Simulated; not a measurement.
# ClFHSSi: vertical spin-state energies in Python

Aim: vertical spin-state energies, for ClFHSSi, run from a script. SMILES: F[SiH]([S])Cl.

All numbers are computed with the Python package of the program. Level of theory: MP2/6-31G*.

## (1) Starting point

Bond lengths: F1–Si2 1.629 Å, Si2–S3 2.136 Å, Si2–Cl4 1.996 Å, Si2–H5 1.496 Å. Angles: F1–Si2–S3 111.5°, F1–Si2–Cl4 110.6°, F1–Si2–H5 108.2°, S3–Si2–Cl4 109.6°, S3–Si2–H5 110.8°, Cl4–Si2–H5 105.9°.

The script holds or builds the structure itself.

## (2) The code

The input, spin_clfhssi.py:

```python
'''Gap between spin states of ClFHSSi at one geometry.'''

import dft as az

config = {
    'basis_set': '6-31G*',
    'method': 'mp2',
}

mol = (
    az.Crystal.molecule()
    .atom('F', [0.0461, -0.7532, 1.5179])
    .atom('Si', [0.0947, -0.06, 0.0449])
    .atom('S', [-0.5583, 1.9722, 0.1151])
    .atom('Cl', [-1.0297, -1.0813, -1.2503])
    .atom('H', [1.4971, -0.1513, -0.469])
)

calculation = (
    mol.calculation()
    .basis(gaussian=config['basis_set'])
    .correlation(config['method'])
)
found = {}
for unpaired in [1, 3]:
    r = calculation.spin('collinear', total=unpaired).run(threads=1).report
    s = unpaired / 2
    found[unpaired] = r['free_energy_ev']
    print(f'2S+1 = {unpaired + 1}: E = {found[unpaired]:.5f} eV, <S^2> = {abs(r["mean_field"]["state"]["spin_squared"]):.3f} (pure state {s * (s + 1):.2f})')
lowest = min(found, key=found.get)
for unpaired, e in found.items():
    print(f'multiplicity {unpaired + 1}: {(e - found[lowest]):.3f} eV above the lowest')
```

## (3) Launch

Run with:

```console
> python spin_clfhssi.py
```

The log of the run:

```text
2S+1 = 2: E = -33919.71302 eV, <S^2> = 0.757 (pure state 0.75)
2S+1 = 4: E = -33913.10144 eV, <S^2> = 3.760 (pure state 3.75)
multiplicity 2: 0.000 eV above the lowest
multiplicity 4: 6.612 eV above the lowest
```

It took 6.9 s on 1 thread of Arm Neoverse V1, shared host; peak memory 0.23 GiB.

## (4) The engine's runs

From the records of these 2 runs:

| run | 2S+1 | energy from run 1 (eV) | <S²> | iterations in all | CPU time (s) |
| --- | --- | --- | --- | --- | --- |
| 1 | 2 | 0.0000 | 0.76 | 59 | 3.5 |
| 2 | 4 | 6.6116 | 3.76 | 53 | 2.9 |

## (5) What came out

| quantity | value |
| --- | --- |
| runs compared | 2 |
| lowest | run 1 (2S+1 = 2) |
| next above it by | 6.612 eV |

In order: multiplicity 2 (+0.00 eV) and multiplicity 4 (+6.61 eV), all at the one geometry. The geometry is a force-field or estimated start, not a minimum of this method, and the basis set is short of its limit. All parts are taken at fixed geometry, without zero-point energy. The species is open-shell (spin multiplicity 2).
